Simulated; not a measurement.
**GeS (germanium sulfide): HF/aug-cc-pVTZ**

What is the electronic atomisation energy of GeS (germanium sulfide) at HF/aug-cc-pVTZ? 

The calculation is run with an electronic-structure code.

30 further runs of the same task are left out: 30 set aside as unsound or not needed.

### Step 1. The system as given

GeS: 2 atoms, total charge 0, spin state singlet. SMILES: `[S+]#[Ge-]`. Geometry: the measured bond length.

Bond lengths: S1–Ge2 2.012 Å.

### Step 2. The energy at HF/aug-cc-pVTZ

File molecule.yaml:

```yaml
crystal:
  periodic: [false, false, false]
  atoms:
    - {symbol: S, position_ang: [0.000000, 0.000000, 0.000000]}
    - {symbol: Ge, position_ang: [0.000000, 0.000000, 2.012086]}
basis:
  gaussian:
    orbitals: aug-cc-pVTZ
total_charge: 0
hamiltonian:
  xc: hf
accuracy: high
output: {orbitals: {seedname: orbitals}}
```

Started as:

```
$ dft run molecule.yaml --threads 1 --pin off --max-ram 3480MiB --events-out events.jsonl --progress --plain --runs-dir runs
```

What it wrote:

```text
Warning: RAYON_NUM_THREADS=1 ignored (pool sized by the plan → 1); use --threads N
Functional definition: HF
  name "HF"
  exchange = exact_x
  correlation = 0
1389 factors; integrals over basis functions are off by at most 4.7e-9 eV
mean field evaluation 1: about -67291.7805 eV, gradient 2.0e1 eV
mean field evaluation 2: about -67291.9448 eV, gradient 2.0e1 eV
mean field evaluation 4: about -67293.4524 eV, gradient 1.6e0 eV
mean field evaluation 8: about -67293.4722 eV, gradient 1.6e-1 eV
mean field evaluation 16: about -67293.4724 eV, gradient 6.8e-7 eV
mean field -67293.47240863 eV, -2472.9894978632 hartree, gradient 2.9e-8 eV, S^2 0.000000; 0 other end points of the search recorded, 0 dependent functions left out
reference -67293.47240863 eV, -2472.9894978632 hartree; 24, 24 occupied and 85, 85 virtual orbitals, 1389 factors
Total energy: -67293.47240863 eV, -2472.9894978632 hartree
```

Run time: 3.9 s. Hardware: 1 thread of Arm Neoverse V1, shared host; peak memory 0.24 GiB.

### Step 3. The Ge atom at the same level

File in.yaml:

```yaml
crystal:
  periodic: [false, false, false]
  atoms:
    - symbol: Ge
      position_ang: [0.000000, 0.000000, 0.000000]
basis:
  gaussian: {orbitals: aug-cc-pVTZ}
magnetization: {spin_polarized: true, initial_magnetization: 2}
hamiltonian: {xc: hf}
accuracy: high
```

Run the same way, it converges to -2075.36117 Eh (log not shown).

### Step 4. The S atom

File input.yaml:

```yaml
crystal:
  periodic: [false, false, false]
  atoms:
    - {symbol: S, position_ang: [0.000000, 0.000000, 0.000000]}
basis:
  gaussian: {orbitals: aug-cc-pVTZ}
magnetization: {spin_polarized: true, initial_magnetization: 2}
hamiltonian: {xc: hf}
accuracy: high
```

Run the same way, it converges to -397.50987 Eh (log not shown).

### Step 5. Summary of results

At HF/aug-cc-pVTZ:

```
                     quantity           value
       molecule: total energy  -2472.98950 Eh
        molecule: HOMO energy       -10.27 eV
        molecule: LUMO energy         0.25 eV
      molecule: HOMO–LUMO gap        10.52 eV
        Ge atom: total energy  -2075.36117 Eh
                Ge atom: ⟨S²⟩           2.011
         S atom: total energy   -397.50987 Eh
                 S atom: ⟨S²⟩           2.013
electronic atomisation energy        3.223 eV
```

In words: Taking the molecule apart into free atoms costs 3.22 eV (74 kcal/mol), before zero-point energy and without spin-orbit coupling. Hartree–Fock lacks the correlation of the bonding pairs, which as a rule makes this value much too low; in minimal bases other errors can mask that.
